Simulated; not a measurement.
A first try at a ranking of structure types by relaxed energy of Be on several prototypes, using the program, Python API.

`prototypes_be.py`:
```python
'''Structural preference of Be among simple prototypes.'''

import csv
import logging
import sys
import warnings

import dft as az
import numpy as np
import spglib

logging.basicConfig(stream=sys.stdout, format='[%(levelname)s] %(message)s')
logger = logging.getLogger('calc')
logger.setLevel(logging.INFO)


def hcp(a_site, a):
    return (
        az.Lattice.from_parameters(a, a, 1.633 * a, alpha=90, beta=90, gamma=120)
        .space_group(194)
        .atom(a_site, (1 / 3, 2 / 3, 0.25))
    )


def sc(A, a):
    return (
        az.Lattice.cubic(a)
        .space_group(221)
        .atom(A, (0, 0, 0))
    )


def diamond(first, a):
    return az.Crystal.diamond(first, a=a)


def bcc(a_site, a):
    return az.Crystal.bcc(a_site, a=a)


def fcc(first, a):
    return (
        az.Lattice.fcc(a)
        .space_group(225)
        .atom(first, (0, 0, 0))
        .primitive()
    )


def ground_state(name, crystal, relax=True):
    calc = crystal.calculation()
    calc = calc.basis(41 * az.Ry)
    calc = calc.functional('LDA')
    calc = calc.kpoints(spacing=0.14)
    calc = calc.occupations('gaussian', width=0.05)
    calc = calc.stress()
    calc = calc.band_table()
    if relax:
        calc = calc.relax(force_tolerance=0.01, max_steps=30, cell=True)
    return calc.run(threads=1)

def bulk_modulus(name, outcome, step=0.015):
    # B = -V dP/dV from the pressures of two uniformly scaled cells, atoms held at their fractions
    pressure = []
    for factor in (1 - step, 1.0, 1 + step):
        cell = az.Crystal(lattice=az.Lattice.of(outcome.lattice.cell_ang * factor ** (1 / 3)))
        for site in outcome.report['lattice']['sites']:
            cell = cell.atom(site['symbol'], site['position_frac'])
        pressure.append(np.trace(ground_state(name, cell, relax=False).report['stress_gpa']) / 3)
    slope, bend = (pressure[0] - pressure[2]) / (2 * step), abs(pressure[0] + pressure[2] - 2 * pressure[1])
    # a jump of mesh or basis between the cells shows as a kink: no modulus then
    return float(slope) if bend < 12 * step**2 * abs(slope) + 0.15 and abs(pressure[1]) < 1.5 else float('nan')

def relaxed_twice(name, crystal):
    # the second pass draws mesh and plane waves anew for the relaxed cell
    first = ground_state(name, crystal)
    again = az.Crystal(lattice=az.Lattice.of(first.lattice.cell_ang))
    for site in first.report['lattice']['sites']:
        again = again.atom(site['symbol'], site['position_frac'])
    return ground_state(name, again)


def space_group(outcome):
    sites = outcome.report['lattice']['sites']
    kinds = sorted({site['symbol'] for site in sites})
    cell = (outcome.lattice.cell_ang, [site['position_frac'] for site in sites], [kinds.index(site['symbol']) for site in sites])
    return spglib.get_spacegroup(cell, symprec=0.01)


def pressure_gpa(outcome):
    return float(np.trace(outcome.report['stress_gpa']) / 3)

# starting lattice constants are rough guesses; the relaxation finds the rest
warnings.simplefilter('ignore', az.DeckWarning)

phases = {}
phases['hcp'] = hcp('Be', 2.25)
phases['sc'] = sc('Be', 2.07)
phases['diamond'] = diamond('Be', 4.38)
phases['bcc'] = bcc('Be', 2.53)
phases['fcc'] = fcc('Be', 3.19)

done = {}
for name, crystal in phases.items():
    try:
        done[name] = relaxed_twice(name, crystal)
    except az.NonConvergedError as error:
        print(name, 'did not converge:', str(error)[:120])

energy = {name: o.report['energy_sigma0_ev'] for name, o in done.items()}
lowest = min(energy.values())
rows = [(name, len(o.lattice.sites), 1000 * (energy[name] - lowest), space_group(o), pressure_gpa(o), bulk_modulus(name, o)) for name, o in done.items()]
rows.sort(key=lambda row: row[2])
with open('prototypes.csv', 'w', newline='') as handle:
    writer = csv.writer(handle)
    writer.writerow(['phase', 'atoms', 'dE (meV/atom)', 'space group', 'P (GPa)', 'B (GPa)'])
    writer.writerows([round(v, 4) if isinstance(v, float) else v for v in row] for row in rows)
print(open('prototypes.csv').read())
```

```console
$ python prototypes_be.py
phase,atoms,dE (meV/atom),space group,P (GPa),B (GPa)
hcp,2,0.0,P6_3/mmc (194),0.0022,131.7496
diamond,2,3489.3676,Fd-3m (227),0.0423,46.9147
fcc,1,88308.6634,Fm-3m (225),-0.0353,131.8932
bcc,1,88327.5609,Im-3m (229),-0.0195,132.9379
sc,1,89299.8291,Pm-3m (221),0.0091,80.2349
```

No error stopped it. What is wrong with the input all the same?

The fault: energies of cells with unlike numbers of atoms are compared without dividing by the count. The correction:

```diff
--- before
+++ after
@@ -109,3 +109,3 @@
 
-energy = {name: o.report['energy_sigma0_ev'] for name, o in done.items()}
+energy = {name: o.report['energy_sigma0_ev'] / len(o.lattice.sites) for name, o in done.items()}
 lowest = min(energy.values())
```

With that change:

```console
$ python prototypes_be.py
phase,atoms,dE (meV/atom),space group,P (GPa),B (GPa)
hcp,2,0.0,P6_3/mmc (194),0.0022,131.7496
fcc,1,74.9175,Fm-3m (225),-0.0353,131.8932
bcc,1,93.8151,Im-3m (229),-0.0195,132.9379
sc,1,1066.0832,Pm-3m (221),0.0091,80.2349
diamond,2,1744.6838,Fd-3m (227),0.0423,46.9147
```

Reading the output:
- Pressure is positive in compression.
- The cells are built on prototypes, so most aren't the phase found in nature. Rows bear the name of their start, and a relaxation keeps or raises the symmetry. Differences under about 40 meV an atom lie within the error of mesh and functional.
- Finished in 2 min on 1 thread of Arm Neoverse V2 (shared host), peak memory 0.49 GiB.
